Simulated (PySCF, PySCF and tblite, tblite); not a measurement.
# C₆H₆O₃: a path driven as rotation about a bond, and NMR exchange, part 2 of 2

PySCF and tblite. Atoms count from 0. The steps go on from the part before.

## (7) Shieldings, saddle of leg 1: PBE0/pcSseg-1

The job: settings as JSON, then the geometry in Å.

```
{"job": {"kind": "nmr", "xc": "PBE0", "basis": "pcSseg-1", "pop": false}, "charge": 0, "multiplicity": 1}
C     -1.546959    -0.134825    -1.322612
C     -1.673866    -0.352365     0.177420
O     -0.511685    -0.969121     0.741103
C      0.637128    -0.296738     0.685994
C      1.264660     0.572199     1.527650
C      2.457388     0.700720     0.659268
O      3.470172     1.332560     0.676702
C      1.777138    -0.307091    -0.302287
O      2.023531    -0.847884    -1.336543
H     -0.784489     0.609377    -1.544776
H     -2.497551     0.209437    -1.720212
H     -1.273951    -1.065443    -1.813695
H     -1.867109     0.596778     0.694306
H     -2.477964    -1.054997     0.403057
H      1.003558     1.007392     2.474625
```

The log of the run:

```text
coarse grid: 13496 points
cycle   1  E = -456.9157178088  dE =  1.815e+00  |g| = 1.196e+00  |ddm| = 3.701e+00
cycle   2  E = -455.4588305071  dE =  1.457e+00  |g| = 2.988e+00  |ddm| = 4.007e+00
cycle   3  E = -457.1876074791  dE = -1.729e+00  |g| = 2.297e-01  |ddm| = 3.139e+00
cycle   4  E = -457.1950579679  dE = -7.450e-03  |g| = 1.449e-01  |ddm| = 2.802e-01
cycle   5  E = -457.1988325737  dE = -3.775e-03  |g| = 3.549e-02  |ddm| = 1.337e-01
cycle   6  E = -457.1990731787  dE = -2.406e-04  |g| = 9.405e-03  |ddm| = 3.177e-02
cycle   7  E = -457.1990896722  dE = -1.649e-05  |g| = 3.144e-03  |ddm| = 9.479e-03
cycle   8  E = -457.1990914759  dE = -1.804e-06  |g| = 1.238e-03  |ddm| = 3.913e-03
final grid: 133104 points
cycle   9  E = -457.2849877814  dE =  3.608e-06  |g| = 1.832e-02  |ddm| = 2.980e-02
cycle  10  E = -457.2847684283  dE =  2.194e-04  |g| = 3.890e-02  |ddm| = 3.992e-02
cycle  11  E = -457.2850467319  dE = -2.783e-04  |g| = 3.790e-03  |ddm| = 2.971e-02
cycle  12  E = -457.2850496206  dE = -2.889e-06  |g| = 4.071e-04  |ddm| = 2.792e-03
cycle  13  E = -457.2850496455  dE = -2.486e-08  |g| = 1.792e-04  |ddm| = 4.742e-04
cycle  14  E = -457.2850496520  dE = -6.494e-09  |g| = 4.785e-05  |ddm| = 2.023e-04
cycle  15  E = -457.2850496524  dE = -3.905e-10  |g| = 2.282e-05  |ddm| = 6.434e-05
converged SCF energy = -457.2850496524

GIAO shielding tensors (ppm)
atom      isotropic    diamagn.    paramagn.     s11        s22        s33       span
  0 C      168.162     250.116     -81.953    150.709    170.332    183.446     32.737
  1 C      110.430     244.836    -134.406     73.540     92.100    165.650     92.110
  2 O      193.983     399.485    -205.502     74.650    150.676    356.624    281.974
  3 C      -38.929     251.377    -290.307   -166.401    -38.465     88.077    254.478
  4 C      -11.005     256.739    -267.744   -135.334    -35.170    137.491    272.824
  5 C      -15.071     258.713    -273.784    -91.773    -17.348     63.910    155.683
  6 O     -282.613     394.284    -676.897   -888.919   -316.664    357.744   1246.663
  7 C      -22.767     248.459    -271.226    -85.597    -30.741     48.038    133.635
  8 O     -305.024     399.116    -704.140   -932.632   -308.157    325.718   1258.351
  9 H       30.425      32.035      -1.610     26.924     29.719     34.632      7.708
 10 H       30.678      28.470       2.209     26.801     27.646     37.587     10.786
 11 H       29.930      30.332      -0.403     27.005     27.500     35.283      8.278
 12 H       27.673      30.629      -2.955     23.018     28.038     31.964      8.946
 13 H       26.863      28.885      -2.022     22.898     27.040     30.651      7.753
 14 H       21.865      31.446      -9.581     13.534     24.938     27.123     13.589
```

Run time: 29 s. Hardware: 1 thread of Arm Neoverse V1, shared host; peak memory 0.83 GiB.

Key values: HOMO -7.00 eV, LUMO -2.19 eV; dipole 5.46 D.

The fields below are evaluated on a grid from the run's orbitals.

Frontier orbitals at PBE0/pcSseg-1, with the share of their density that lies nearest to each atom:

```
orbital  energy (eV)                                                   lies on
   HOMO        -7.00  O6, O8 about 28 % each; 4 C atoms about 8 % each; O2 8 %
   LUMO        -2.19                                 C4 29 %; C3 21 %; C7 16 %
```

ELF in a plane through or near 5 of the atoms.

Ten even steps from ' ' (0.00) to '@' (1.00):
```
                                                        
                                                        
                                                        
                                                        
                --**==..                                
              ..++%%**::            ::==::              
              ..==##**--  ..==....==%%@@@@--            
              ::++++**##----##**--**@@@@@@==            
              ::****%%%%==**##%%++..@@@@##..            
        ....--==++--==--%%==**++==++++..                
        ::--==++++--==%%%%++::..::++==..                
        ::------**%%..--##::    ::%%@@##::              
        ::::..  --++::::==..    **@@@@@@==              
                  ==##%%##==    **@@@@@@++              
                ..##%%--%%##..  ..%%@@##..              
                --%%@@%%%%**..    ..::                  
                  ==++++==::                            
                    ....                                
                                                        
                                                        
```
The map spans 12.6 Å across and 9.5 Å up, centred on the molecule. Atoms in the plane (x, y in Å): C3 (-0.8, 0.3), C7 (-1.5, -1.0), O8 (-1.2, -2.1), H11 (2.0, -1.3), H13 (2.3, 1.1).

log10 of the density (e/Å³) in the same plane.

Values, 10 rows by 14 columns:
```
-4.0 -4.0 -4.0 -4.0 -4.0 -4.0 -4.0 -4.0 -4.0 -4.0 -4.0 -4.0 -4.0 -4.0
-4.0 -4.0 -4.0 -4.0 -3.5 -3.3 -3.8 -4.0 -3.9 -4.0 -4.0 -4.0 -4.0 -4.0
-4.0 -4.0 -4.0 -2.9 -1.8 -1.6 -2.3 -2.6 -2.3 -2.2 -2.8 -3.9 -4.0 -4.0
-4.0 -4.0 -3.4 -2.1 -0.9 -0.4 -1.1 -0.8 -0.7 -0.4 -1.3 -2.9 -4.0 -4.0
-4.0 -4.0 -2.3 -1.5 -0.5  0.2  0.2  0.4  0.2  0.2 -1.0 -2.7 -4.0 -4.0
-4.0 -3.1 -1.5 -0.8 -0.2 -0.1  0.2 -0.6 -0.6 -0.4 -1.5 -2.6 -4.0 -4.0
-4.0 -3.4 -1.7 -1.3 -0.7  0.8 -0.1 -1.6 -0.8  0.2 -1.3 -2.6 -4.0 -4.0
-4.0 -4.0 -3.2 -2.7 -1.4  0.6  0.4 -1.5 -1.8 -1.3 -2.1 -3.3 -4.0 -4.0
-4.0 -4.0 -4.0 -4.0 -2.2 -1.1 -1.2 -2.4 -3.4 -3.2 -3.7 -4.0 -4.0 -4.0
-4.0 -4.0 -4.0 -4.0 -4.0 -3.4 -3.4 -4.0 -4.0 -4.0 -4.0 -4.0 -4.0 -4.0
```
The map spans 12.6 Å across and 9.5 Å up, centred on the molecule. Atoms in the plane (x, y in Å): C3 (-0.8, 0.3), C7 (-1.5, -1.0), O8 (-1.2, -2.1), H11 (2.0, -1.3), H13 (2.3, 1.1).

On the surface of density 0.002 e/bohr³ the electrostatic potential runs from -1.57 V near O6 to 1.55 V near H14.

## (8) Shieldings, end: PBE0/pcSseg-1

The job: settings as JSON, then the geometry in Å.

```
{"job": {"kind": "nmr", "xc": "PBE0", "basis": "pcSseg-1", "pop": false}, "charge": 0, "multiplicity": 1}
C     -1.656947     0.168025    -1.241261
C     -1.570163    -0.512210     0.116839
O     -0.795829     0.259292     1.045359
C      0.506587     0.220668     0.933218
C      1.510192     0.851941     1.623241
C      2.581704     0.202819     0.858827
O      3.778274     0.215188     0.849973
C      1.479165    -0.521679     0.058437
O      1.387097    -1.303865    -0.843594
H     -2.019844     1.187136    -1.130235
H     -2.342929    -0.384359    -1.876463
H     -0.681686     0.188627    -1.721537
H     -2.556137    -0.581250     0.581171
H     -1.141676    -1.513548     0.017418
H      1.508010     1.560773     2.428506
```

The log of the run:

```text
coarse grid: 13496 points
cycle   1  E = -456.9389385932  dE =  1.839e+00  |g| = 1.180e+00  |ddm| = 3.724e+00
cycle   2  E = -455.5014882133  dE =  1.437e+00  |g| = 2.960e+00  |ddm| = 4.112e+00
cycle   3  E = -457.2029034469  dE = -1.701e+00  |g| = 2.252e-01  |ddm| = 3.234e+00
cycle   4  E = -457.2098399397  dE = -6.936e-03  |g| = 1.476e-01  |ddm| = 2.715e-01
cycle   5  E = -457.2139384499  dE = -4.099e-03  |g| = 3.797e-02  |ddm| = 1.373e-01
cycle   6  E = -457.2142276493  dE = -2.892e-04  |g| = 9.747e-03  |ddm| = 3.427e-02
cycle   7  E = -457.2142456441  dE = -1.799e-05  |g| = 3.264e-03  |ddm| = 9.636e-03
cycle   8  E = -457.2142476128  dE = -1.969e-06  |g| = 1.264e-03  |ddm| = 4.064e-03
final grid: 133104 points
cycle   9  E = -457.3003327952  dE =  5.626e-06  |g| = 1.871e-02  |ddm| = 2.938e-02
cycle  10  E = -457.3000953485  dE =  2.374e-04  |g| = 4.027e-02  |ddm| = 4.177e-02
cycle  11  E = -457.3003947464  dE = -2.994e-04  |g| = 3.662e-03  |ddm| = 3.101e-02
cycle  12  E = -457.3003975725  dE = -2.826e-06  |g| = 4.525e-04  |ddm| = 2.890e-03
cycle  13  E = -457.3003976026  dE = -3.011e-08  |g| = 1.995e-04  |ddm| = 4.803e-04
cycle  14  E = -457.3003976108  dE = -8.244e-09  |g| = 4.503e-05  |ddm| = 2.200e-04
cycle  15  E = -457.3003976112  dE = -3.547e-10  |g| = 2.349e-05  |ddm| = 6.464e-05
converged SCF energy = -457.3003976112

GIAO shielding tensors (ppm)
atom      isotropic    diamagn.    paramagn.     s11        s22        s33       span
  0 C      167.722     249.703     -81.981    150.911    166.664    185.590     34.679
  1 C      116.084     246.536    -130.452     77.344    103.561    167.347     90.004
  2 O      143.506     397.523    -254.018     12.778    122.307    295.432    282.655
  3 C      -22.498     256.902    -279.400   -126.601    -35.918     95.024    221.625
  4 C        6.237     253.633    -247.396    -85.306    -33.825    137.841    223.147
  5 C       -6.587     258.155    -264.742    -94.974      9.623     65.590    160.564
  6 O     -226.307     393.179    -619.485   -743.434   -289.646    354.160   1097.595
  7 C      -19.732     248.626    -268.358    -86.649    -22.269     49.723    136.373
  8 O     -288.652     401.519    -690.171   -882.129   -296.839    313.011   1195.140
  9 H       30.217      29.920       0.297     26.774     28.264     35.614      8.840
 10 H       30.537      28.506       2.030     27.028     27.145     37.438     10.410
 11 H       29.948      31.857      -1.908     25.990     29.305     34.550      8.560
 12 H       27.232      29.141      -1.909     22.853     27.472     31.371      8.519
 13 H       26.655      31.180      -4.524     23.981     25.971     30.015      6.034
 14 H       22.682      30.618      -7.936     16.753     24.921     26.373      9.619
```

Wall time 22 s (1 thread of Arm Neoverse V1, shared host); peak memory 0.84 GiB.

Key values: HOMO -7.08 eV, LUMO -2.07 eV; dipole 5.21 D.

## (9) Kinetics and line shapes

The job: settings as JSON, then the geometry in Å.

```
{"job": {"smiles": "CCOc1cc(=O)c1=O", "charge": 0, "mult": 1, "motion": "rotation", "what": "aryl ether", "atoms": [3, 2], "drives": [{"terms": [["t", [4, 3, 2, 1], 0.5], ["t", [7, 3, 2, 1], 0.5]], "by": 180, "n": 12}], "study": "path", "level": {"kind": "nmr", "xc": "PBE0", "basis": "pcSseg-1"}, "fields": [100, 250, 900], "first": 1, "seed": 162, "kind": "path"}, "charge": 0, "multiplicity": 1}
C     -1.874456     0.295708    -0.950394
C     -1.543396    -0.593720     0.239357
O     -0.248207    -1.187609     0.107807
C      0.793687    -0.452499     0.384440
C      1.041113     0.818180     0.837069
C      2.497532     0.641734     0.841721
O      3.452352     1.306620     1.121570
C      2.261235    -0.795141     0.321723
O      2.897960    -1.750339     0.001066
H     -1.175946     1.126501    -1.017123
H     -2.880205     0.690405    -0.840424
H     -1.819950    -0.278344    -1.871734
H     -1.591283    -0.027708     1.175899
H     -2.232465    -1.439168     0.291938
H      0.417614     1.653371     1.095653
```

The log of the run:

```text
stationary points (kcal/mol above the start)
  n  kind          group   xTB      DFT    lowest mode
  0  minimum      C1       0.00     0.00      58.6
  1  saddle       C1      10.22     8.29    -129.9
  2  minimum      C1      -0.99    -1.37      47.1

GFN2-xTB energies: T/K, barrier G, reaction G (kcal/mol), k forward, k back (1/s)
 150.00     9.67    -0.96     0.0255    0.00101
 200.00     9.74    -0.95       94.8        8.6
 250.00     9.82    -0.95   1.34e+04      2e+03
 298.15     9.92    -0.94   3.33e+05   6.83e+04
 350.00    10.03    -0.93   3.97e+06   1.04e+06
 400.00    10.15    -0.93   2.37e+07   7.41e+06
 500.00    10.41    -0.91   2.92e+08   1.17e+08

PBE0/pcSseg-1 + D3(BJ) energies: T/K, barrier G, reaction G (kcal/mol), k forward, k back (1/s)
 150.00     7.74    -1.34       16.5      0.182
 200.00     7.81    -1.33   1.22e+04        423
 250.00     7.90    -1.33   6.53e+05   4.52e+04
 298.15     7.99    -1.32   8.65e+06   9.33e+05
 350.00     8.10    -1.31   6.37e+07   9.65e+06
 400.00     8.22    -1.31   2.69e+08    5.2e+07
 500.00     8.48    -1.29   2.04e+09   5.55e+08
```

Barriers by level (kcal/mol; entropies in cal/(mol K)). Zero-point and thermal terms come from xTB in every row. ΔG‡ leaves symmetry out; the rate counts one path; effective ΔG‡, where given, is the barrier that would give that rate by Eyring's equation alone:

```
                 level    ΔE‡  with zero-point   ΔH‡   ΔS‡  ΔG‡ (298 K)  ΔE of reaction  k at 298 K (1/s)  effective ΔG‡
              GFN2-xTB  10.22             9.57  9.25  -2.3         9.92           -0.99           3.3e+05           9.92
PBE0/pcSseg-1 + D3(BJ)   8.29             7.64  7.32  -2.3         7.99           -1.37           8.6e+06           7.99
```

Sites that the driver pairs across this motion, and where their lines would merge (no couplings; faster rotations or exchange between molecules can average them sooner):

```
nucleus        sites: shielding (ppm)  proton frequency (MHz)  spread (Hz)  coalescence (K)  lines at 298 K
    13C       C4: 16.3; C4 (end): 6.2                     900         2267        not given               –
    17O  O8: -298.3; O8 (end): -288.7                     900         1180        not given               –
    13C    C7: -14.5; C7 (end): -19.7                     900         1176        not given               –
    13C    C0: 172.1; C0 (end): 167.7                     900          995        not given               –
    17O  O6: -231.5; O6 (end): -226.3                     900          630        not given               –
    13C    C3: -24.9; C3 (end): -22.5                     900          547        not given               –
    17O    O2: 147.6; O2 (end): 143.5                     900          502        not given               –
    13C      C5: -8.0; C5 (end): -6.6                     900          322        not given               –
```

A dash: the driver gave no coalescence for this row (it judged the minor form too scarce).

Rows that set an atom against itself at the end compare its shielding in the two forms.

Lines of quadrupolar nuclei are broad, so their coalescence could hardly be seen.

## (10) Outcome

The summary covers parts 1 to 2.

| quantity | value |
| --- | --- |
| barrier (PBE0/pcSseg-1 + D3(BJ)) | ΔE‡ 8.3, ΔG‡(298 K) 8.0 kcal/mol |
| barrier (GFN2-xTB) | ΔE‡ 10.2 kcal/mol |
| rate at 298 K | 8.6e+06 s⁻¹ |
| end of the path | -1.4 kcal/mol from the start |

**Reading.** DFT puts the top 8.3 kcal/mol above the start (xTB: 10.2); the rate from the DFT barrier is 8.6e+06 s⁻¹ at 298 K. An error of 1.4 kcal/mol changes that rate tenfold.
